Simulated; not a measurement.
**TlAuS2 (element-swapped structure): how the settings move a single-point run**

How sensitive is a single-point run of TlAuS2 (element-swapped structure) to its settings? A reference run comes first, then three runs with altered input.

Method: reference: DFT PBE, plane waves, PAW, scalar-relativistic, no spin polarisation.

**1. The starting structure**

The structure is hexagonal, space group P6_3/mmc (No. 194). Conventional cell: a = 3.459 Å, b = 3.459 Å, c = 16.153 Å, α = 90.00°, β = 90.00°, γ = 120.00°. Around S (site symmetry 3m) lie 3 Tl at 2.51 Å and 1 Au at 2.52 Å. Around Au (site symmetry -3m) lie 2 S at 2.52 Å. Tl (site symmetry -6m2) is surrounded by 6 S at 2.51 Å.

Structure file:

```cif
data_structure
_symmetry_space_group_name_H-M 'P6_3/mmc'
_symmetry_Int_Tables_number 194
_cell_length_a 3.4592
_cell_length_b 3.4592
_cell_length_c 16.1528
_cell_angle_alpha 90.000
_cell_angle_beta 90.000
_cell_angle_gamma 120.000
_cell_volume 167.39
loop_
_atom_site_label
_atom_site_type_symbol
_atom_site_symmetry_multiplicity
_atom_site_Wyckoff_symbol
_atom_site_fract_x
_atom_site_fract_y
_atom_site_fract_z
_atom_site_occupancy
S1 S 4 e 0.00000 0.00000 0.65600 1
Au1 Au 2 a 0.00000 0.00000 0.00000 1
Tl1 Tl 2 d 0.33333 0.66667 0.75000 1
```

**2. Reference**

input.yaml

```yaml
crystal:
  lattice:
    - [1.72961, 2.99577, 0.0]
    - [-1.72961, 2.99577, 0.0]
    - [0.0, 0.0, 16.152766]
  atoms:
    - { symbol: S, position: [0.0, 0.0, 0.156] }
    - { symbol: S, position: [0.0, 0.0, 0.656] }
    - { symbol: S, position: [0.0, 0.0, 0.344] }
    - { symbol: S, position: [0.0, 0.0, 0.844] }
    - { symbol: Au, position: [0.0, 0.0, 0.5] }
    - { symbol: Au, position: [0.0, 0.0, 0.0] }
    - { symbol: Tl, position: [0.3333, 0.3334, 0.25] }
    - { symbol: Tl, position: [0.6666, 0.6667, 0.75] }
  symmetry: { tolerance: 0.0003 }
kpoints:
  mp_grid: { grid: [6, 6, 2], shift: [0, 0, 0] }
magnetization:
  spin_polarized: false
scf:
  occupations: { method: fermi_dirac, width: 0.0378 }
hamiltonian:
  pseudopotentials: { kind: paw }
  xc: pbe
basis:
  ecutwfc: 420
output:
  forces: true
  stress: true
  eigenvalues: true
  write_density: true
  write_potential: true
  elf: true
  volumetric_format: npy
```

Command:

```console
$ dft run input.yaml --threads 1 --pin off --max-ram 2560MiB --backend cpu --events-out ev --progress --plain --runs-dir out
```

Output, shortened:

```text
Warning: the atoms were moved onto the symmetric positions of the space group found under crystal.symmetry.tolerance 3.0e-4 (fractional; no operation is sought that the atoms, as they stand in a round, miss by more than twice it, and no atom is moved by as much as it), and the run uses [...]
Warning: RAYON_NUM_THREADS=1 ignored (pool sized by the plan → 1); use --threads N
[...]
Pseudopotentials: kind: paw
Pseudopotential: S, paw, valence charge 6, recommended cutoff 420 eV (normal), S.paw
Pseudopotential: Au, paw, valence charge 19, recommended cutoff 420 eV (normal), Au.paw
Pseudopotential: Tl, paw, valence charge 13, recommended cutoff 420 eV (normal), Tl.paw
Functional definition: PBE
[...]
Crystal: 8 atoms, lattice volume = 167.392 Å³
Basis set: ecut = 420 eV, 3239 PW (Γ), exchange–correlation on 48×48×216 points (8 copies of the dense FFT grid, shifted against one another)
Bands: 53, of which v1, the nominal top of the filled ones, is band 44 counted from 1 (43 counted from 0)
Symmetry: 24 space group operations
Space group: P63/mmc (ITA 194), of the structure as read, at distance tolerance 1.7e-3 Å
k-points: 14 of 72
[...]
SCF iter   1: F=—  HF=-52791.244743 eV  |F-HF|=—  |Δ(HF+E_count)|=         —  Δρ=3.36e-3  dr2=7.63e-2  ethr=1.77e-3  ⟨swp⟩=7.1  Hψ=2896  notcnv=0  defer=5
[...]
SCF iter   8: F=-52791.231222 eV  HF=-52791.231222 eV  |F-HF|=1.28e-8  |Δ(HF+E_count)|=   1.25e-7  Δρ=2.86e-6  dr2=2.00e-8  ethr=1.14e-10  ⟨swp⟩=13.9  Hψ=5112  notcnv=0
[...]
SCF converged after 8 iterations
Free energy (F): -52791.231222 eV
[...]
E sigma→0 (E₀):  -52791.224737 eV
Entropy (-TS):   -0.012970 eV (-1.621 meV/atom)
Fermi energy:    10.182671 eV
[...]
--- Forces (eV/Å), atoms counted from 1 ---
  atom   1  S      0.00000000     0.00000000    -3.55566057
  atom   2  S      0.00000000    -0.00000000    -3.55566057
  atom   3  S      0.00000000     0.00000000     3.55566057
  atom   4  S     -0.00000000    -0.00000000     3.55566057
  atom   5  Au    -0.00000000     0.00000000     0.00000000
  atom   6  Au    -0.00000000     0.00000000     0.00000000
  atom   7  Tl    -0.00000000    -0.00000000     0.00000000
  atom   8  Tl     0.00000000     0.00000000     0.00000000
[...]
--- Stress (GPa, compression-positive) ---
       21.418710       0.000000       0.000000
       -0.000000      21.418710       0.000000
        0.000000       0.000000       2.813626
  P = ⅓ Tr σ = 15.2170 GPa (152.170 kbar)
--- Band table (eV; the first three rows and the last of 14) ---
[...]
```

It took 11 s on 1 thread of Arm Neoverse V1, shared host; peak memory 0.43 GiB.

**3. Changed: mp_grid.grid [4, 4, 1]**

input.yaml: that of step 2 with these lines changed.

```diff
@@ -16,3 +16,3 @@
 kpoints:
-  mp_grid: { grid: [6, 6, 2], shift: [0, 0, 0] }
+  mp_grid: { grid: [4, 4, 1], shift: [0, 0, 0] }
 magnetization:
@@ -30,5 +30 @@
   eigenvalues: true
-  write_density: true
-  write_potential: true
-  elf: true
-  volumetric_format: npy
```

Command:

```console
$ dft run input.yaml --threads 1 --pin off --max-ram 2560MiB --backend cpu --events-out ev --progress --plain --runs-dir out
```

Output, shortened:

```text
Warning: the atoms were moved onto the symmetric positions of the space group found under crystal.symmetry.tolerance 3.0e-4 (fractional; no operation is sought that the atoms, as they stand in a round, miss by more than twice it, and no atom is moved by as much as it), and the run uses [...]
Warning: RAYON_NUM_THREADS=1 ignored (pool sized by the plan → 1); use --threads N
[...]
[... 5 set-up lines as earlier in the session ...]
[...]
Crystal: 8 atoms, lattice volume = 167.392 Å³
Basis set: ecut = 420 eV, 3239 PW (Γ), exchange–correlation on 48×48×216 points (8 copies of the dense FFT grid, shifted against one another)
Bands: 53, of which v1, the nominal top of the filled ones, is band 44 counted from 1 (43 counted from 0)
[... 1 set-up line as earlier in the session ...]
[...]
SCF iter   7: F=-52790.863090 eV  HF=-52790.863090 eV  |F-HF|=7.47e-9  |Δ(HF+E_count)|=   3.23e-7  Δρ=3.30e-6  dr2=2.33e-8  ethr=1.14e-10  ⟨swp⟩=11.0  Hψ=935  notcnv=0
[...]
SCF converged after 7 iterations
Free energy (F): -52790.863090 eV
[...]
E sigma→0 (E₀):  -52790.850077 eV
Entropy (-TS):   -0.026026 eV (-3.253 meV/atom)
Fermi energy:    10.290331 eV
[...]
--- Forces (eV/Å), atoms counted from 1 ---
  atom   1  S      0.00000000     0.00000000    -3.66356579
  atom   2  S      0.00000000     0.00000000    -3.66356579
  atom   3  S      0.00000000     0.00000000     3.66356579
  atom   4  S      0.00000000    -0.00000000     3.66356579
  atom   5  Au    -0.00000000    -0.00000000    -0.00000000
  atom   6  Au    -0.00000000     0.00000000     0.00000000
  atom   7  Tl     0.00000000    -0.00000000     0.00000000
  atom   8  Tl     0.00000000     0.00000000     0.00000000
[...]
--- Stress (GPa, compression-positive) ---
       22.089513       0.000000       0.000000
        0.000000      22.089513       0.000000
        0.000000       0.000000       3.658337
  P = ⅓ Tr σ = 15.9458 GPa (159.458 kbar)
--- Band table (eV) ---
[...]
```

Run time: 2.7 s. Hardware: 1 thread of Arm Neoverse V1, shared host; peak memory 0.39 GiB.

Changing the k-point mesh moves the energy by +46.0 meV/atom, and the pressure goes from 15.2 to 15.9 GPa and the largest force goes from 3.56 to 3.66 eV/Å. Sampling errors of the energy have no fixed sign. The variant is not converged in its settings.

**4. Changing settings: mp_grid.shift [0.5, 0.5, 0.5]**

input.yaml: that of step 2 with these lines changed.

```diff
@@ -16,3 +16,3 @@
 kpoints:
-  mp_grid: { grid: [6, 6, 2], shift: [0, 0, 0] }
+  mp_grid: { grid: [6, 6, 2], shift: [0.5, 0.5, 0.5] }
 magnetization:
@@ -30,5 +30 @@
   eigenvalues: true
-  write_density: true
-  write_potential: true
-  elf: true
-  volumetric_format: npy
```

Command:

```console
$ dft run input.yaml --threads 1 --pin off --max-ram 2560MiB --backend cpu --events-out ev --progress --plain --runs-dir out
```

Output, shortened:

```text
Warning: the atoms were moved onto the symmetric positions of the space group found under crystal.symmetry.tolerance 3.0e-4 (fractional; no operation is sought that the atoms, as they stand in a round, miss by more than twice it, and no atom is moved by as much as it), and the run uses [...]
Warning: crystal.symmetry: narrowed to the stabiliser of the k-point mesh — unitary ops 24 → 8; excluded 16 operations that carry a point of the 6×6×2 mesh (shift [0.5, 0.5, 0.5]) off the mesh (the run samples exactly the mesh kpoints.mp_grid names, as under crystal.symmetry.detect: [...]
Warning: RAYON_NUM_THREADS=1 ignored (pool sized by the plan → 1); use --threads N
[...]
[... 5 set-up lines as earlier in the session ...]
[...]
Crystal: 8 atoms, lattice volume = 167.392 Å³
Basis set: ecut = 420 eV, 3239 PW (Γ), exchange–correlation on 48×48×216 points (8 copies of the dense FFT grid, shifted against one another)
[...]
Symmetry: 8 space group operations
k-points: 12 of 72
[...]
SCF iter   1: F=—  HF=-52791.270658 eV  |F-HF|=—  |Δ(HF+E_count)|=         —  Δρ=3.90e-3  dr2=9.87e-2  ethr=1.77e-3  ⟨swp⟩=7.1  Hψ=2557  notcnv=0  defer=6
[...]
SCF iter   7: F=-52791.251404 eV  HF=-52791.251404 eV  |F-HF|=1.13e-8  |Δ(HF+E_count)|=   1.17e-7  Δρ=3.26e-6  dr2=1.41e-8  ethr=1.14e-10  ⟨swp⟩=11.0  Hψ=2864  notcnv=0
[...]
SCF converged after 7 iterations
Free energy (F): -52791.251404 eV
[...]
E sigma→0 (E₀):  -52791.246735 eV
Entropy (-TS):   -0.009337 eV (-1.167 meV/atom)
Fermi energy:    10.195102 eV
[...]
--- Forces (eV/Å), atoms counted from 1 ---
  atom   1  S      0.00000000    -0.00467834    -3.54424408
  atom   2  S      0.00000000     0.00467834    -3.54424408
  atom   3  S      0.00000000    -0.00467834     3.54424408
  atom   4  S      0.00000000     0.00467834     3.54424408
  atom   5  Au     0.00000000     0.00000000     0.00000000
  atom   6  Au     0.00000000     0.00000000    -0.00000000
  atom   7  Tl     0.00000000     0.00819684     0.00000000
  atom   8  Tl     0.00000000    -0.00819684     0.00000000
[...]
--- Stress (GPa, compression-positive) ---
       21.625810       0.000000       0.000000
        0.000000      21.696551       0.000000
        0.000000       0.000000       1.991484
  P = ⅓ Tr σ = 15.1046 GPa (151.046 kbar)
--- Band table (eV; the first three rows and the last of 12) ---
[...]
```

Run time: 7.2 s. Hardware: 1 thread of Arm Neoverse V1, shared host; peak memory 0.43 GiB.

Changing the k-point mesh moves the energy by -2.5 meV/atom, and the mesh shows a spacing of 0.05 eV at the Fermi level, which on a coarse mesh need not be a gap. The energy is not variational in the mesh, so the sign tells nothing. A gap read on a mesh depends on which points the mesh holds, and a coarse mesh shifts the density too.

**5. Changing settings: mp_grid.grid [8, 8, 2], spin_polarized left out**

input.yaml: that of step 2 with these lines changed.

```diff
@@ -16,5 +16,3 @@
 kpoints:
-  mp_grid: { grid: [6, 6, 2], shift: [0, 0, 0] }
-magnetization:
-  spin_polarized: false
+  mp_grid: { grid: [8, 8, 2], shift: [0, 0, 0] }
 scf:
```

Command:

```console
$ dft run input.yaml --threads 1 --pin off --max-ram 2560MiB --backend cpu --events-out ev --progress --plain --runs-dir out
```

Output, shortened:

```text
Warning: the atoms were moved onto the symmetric positions of the space group found under crystal.symmetry.tolerance 3.0e-4 (fractional; no operation is sought that the atoms, as they stand in a round, miss by more than twice it, and no atom is moved by as much as it), and the run uses [...]
Warning: RAYON_NUM_THREADS=1 ignored (pool sized by the plan → 1); use --threads N
[...]
[... 5 set-up lines as earlier in the session ...]
[...]
Crystal: 8 atoms, lattice volume = 167.392 Å³
Basis set: ecut = 420 eV, 3239 PW (Γ), exchange–correlation on 48×48×216 points (8 copies of the dense FFT grid, shifted against one another)
Bands: 53, of which v1, the nominal top of the filled ones, is band 44 counted from 1 (43 counted from 0)
[... 1 set-up line as earlier in the session ...]
[...]
SCF iter   8: F=-52791.250071 eV  HF=-52791.250071 eV  |F-HF|=2.95e-9  |Δ(HF+E_count)|=   1.67e-7  Δρ=3.23e-6  dr2=2.96e-8  ethr=1.14e-10  ⟨swp⟩=14.5  Hψ=7549  notcnv=0
[...]
SCF converged after 8 iterations
Free energy (F): -52791.250071 eV
[...]
E sigma→0 (E₀):  -52791.245023 eV
Entropy (-TS):   -0.010096 eV (-1.262 meV/atom)
Fermi energy:    10.209229 eV
[...]
--- Forces (eV/Å), atoms counted from 1 ---
  atom   1  S      0.00000000     0.00000000    -3.54879673
  atom   2  S      0.00000000    -0.00000000    -3.54879673
  atom   3  S      0.00000000     0.00000000     3.54879673
  atom   4  S      0.00000000    -0.00000000     3.54879673
  atom   5  Au     0.00000000    -0.00000000    -0.00000000
  atom   6  Au    -0.00000000     0.00000000     0.00000000
  atom   7  Tl     0.00000000    -0.00000000     0.00000000
  atom   8  Tl     0.00000000     0.00000000     0.00000000
[...]
--- Stress (GPa, compression-positive) ---
       21.619183       0.000000       0.000000
       -0.000000      21.619183       0.000000
        0.000000       0.000000       2.077257
  P = ⅓ Tr σ = 15.1052 GPa (151.052 kbar)
--- Band table (eV; the first three rows and the last of 20) ---
[...]
```

Wall time 15 s (1 thread of Arm Neoverse V1, shared host); peak memory 0.46 GiB.

Cost: 15 s against 11 s.

**6. All runs together**

| run | ending | energy change | pressure (GPa) | gap (eV) | force (eV/Å) | cycles | time |
| --- | --- | --- | --- | --- | --- | --- | --- |
| reference | converged | 0 | 15.2 | 0.00 | 3.56 | 8 | 11 s |
| 1: mp_grid.grid [4, 4, 1] | converged | +46.0 meV/atom | 15.9 | 0.00 | 3.66 | 7 | 2.7 s |
| 2: mp_grid.shift [0.5, 0.5, 0.5] | converged | -2.5 meV/atom | 15.1 | 0.05 | 3.54 | 7 | 7.2 s |
| 3: mp_grid.grid [8, 8, 2], spin_polarized left out | converged | -2.4 meV/atom | 15.1 | 0.00 | 3.55 | 8 | 15 s |

Times don't compare one to one where runs were asked for different outputs or read a saved state (see the inputs); cycles may leave out searches for a lower state.

Residual by cycle in the longest SCF loop of each run; runs are numbered as in the table. The quantity is the density residual dr2, in eV.

```
cycle  reference    run 1   run 2   run 3
    1     0.0763    0.187  0.0987  0.0944
    2     0.0374   0.0655  0.0363  0.0492
    3    0.00902  0.00135  6.6e-4  0.0111
    4     5.1e-4   7.2e-4  5.8e-5  6.9e-4
    5     3.4e-5   6.1e-5  3.9e-6  6.0e-5
    6     1.8e-6   5.3e-7  2.2e-7  2.3e-6
    7     1.8e-7   2.3e-8  1.4e-8  3.1e-7
    8     2.0e-8        -       -  3.0e-8
```

What this shows: Of the converged runs whose energies compare with the reference's, «mp_grid.grid [4, 4, 1]» moves the energy most (+46.0 meV/atom) and «mp_grid.grid [8, 8, 2], spin_polarized left out» least (-2.4 meV/atom). The structure is not at rest: the sound run finds 15 GPa, so these are no properties of the relaxed crystal. 

The reference is no final answer either: its mesh is coarse for a cell with so small a gap or none; the structure is made up and not relaxed.
